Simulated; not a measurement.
Predict the output of the script below (unnamed code's Python interface).

The script, `scan_bf2ho.py`:
```python
"""Potential curve of BF2HO along one bond."""

import dft
import numpy as np

BASIS = "6-31G*"
METHOD = "mp2"


def main() -> None:
    geometry_ang = [
        ("O", (-0.4578, 0.9496, 0.1778)),
        ("B", (-0.032, -0.3864, 0.1035)),
        ("F", (0.9509, -0.8377, 1.015)),
        ("F", (-0.5048, -1.2856, -0.874)),
        ("H", (0.0936, 1.4865, -0.4636)),
    ]
    bf2ho = dft.Crystal.molecule()
    for symbol, xyz in geometry_ang:
        bf2ho = bf2ho.atom(symbol, xyz)

    symbols = [site.symbol for site in bf2ho.cartesian_sites]
    start = np.array([site.position_ang for site in bf2ho.cartesian_sites])
    axis = (start[3] - start[1]) / np.linalg.norm(start[3] - start[1])
    moving = [3]
    lengths, energies = [1.241, 1.297, 1.353, 1.41, 1.466, 1.523, 1.579, 1.664], []
    for length in lengths:
        xyz = start.copy()
        xyz[moving] += (length - np.linalg.norm(start[3] - start[1])) * axis
        point = dft.Crystal.molecule()
        for symbol, place in zip(symbols, xyz):
            point = point.atom(symbol, place.tolist())
        setup = (
            point.calculation()
            .basis(gaussian=BASIS)
            .correlation(METHOD)
            .scf(lower_state_search="light")
        )
        report = setup.run(threads=1, pin="off").report
        energies.append(report["free_energy_ev"])
        print(f"r = {length:6.3f} A  E = {energies[-1]:.5f} eV  <S^2> = {abs(report['mean_field']['state']['spin_squared']):.3f}")

    # quartic fit about the minimum
    fit = np.polynomial.Polynomial.fit(lengths, np.array(energies) - min(energies), 4).convert()
    roots = [r.real for r in fit.deriv().roots() if abs(r.imag) < 1e-9 and fit.deriv(2)(r.real) > 0]
    r_e = min(roots, key=lambda r: abs(r - lengths[int(np.argmin(energies))]))
    print(f"minimum of the fit at {r_e:.4f} A, force constant {fit.deriv(2)(r_e):.2f} eV/A^2")


if __name__ == "__main__":
    main()
```

```console
$ python scan_bf2ho.py
r =  1.241 A  E = -8156.69680 eV  <S^2> = 0.000
r =  1.297 A  E = -8156.86421 eV  <S^2> = 0.000
r =  1.353 A  E = -8156.85957 eV  <S^2> = 0.000
r =  1.410 A  E = -8156.72869 eV  <S^2> = 0.000
r =  1.466 A  E = -8156.51254 eV  <S^2> = 0.000
r =  1.523 A  E = -8156.23093 eV  <S^2> = 0.000
r =  1.579 A  E = -8155.91375 eV  <S^2> = 0.000
r =  1.664 A  E = -8155.38767 eV  <S^2> = 0.000
minimum of the fit at 1.3231 A, force constant 46.81 eV/A^2
```

What to keep in mind:
- The settings weren't tested for convergence.
- The rest of the molecule is held rigid at a force-field or estimated start geometry, and the basis set is modest; single-reference methods fail as a bond breaks.
- The orbitals are restricted, so S² is zero by construction.
- S² is that of the Hartree-Fock reference.
- Hardware and time: 3.1 s on 1 thread of Arm Neoverse V1, on a shared host, peak memory 0.16 GiB.
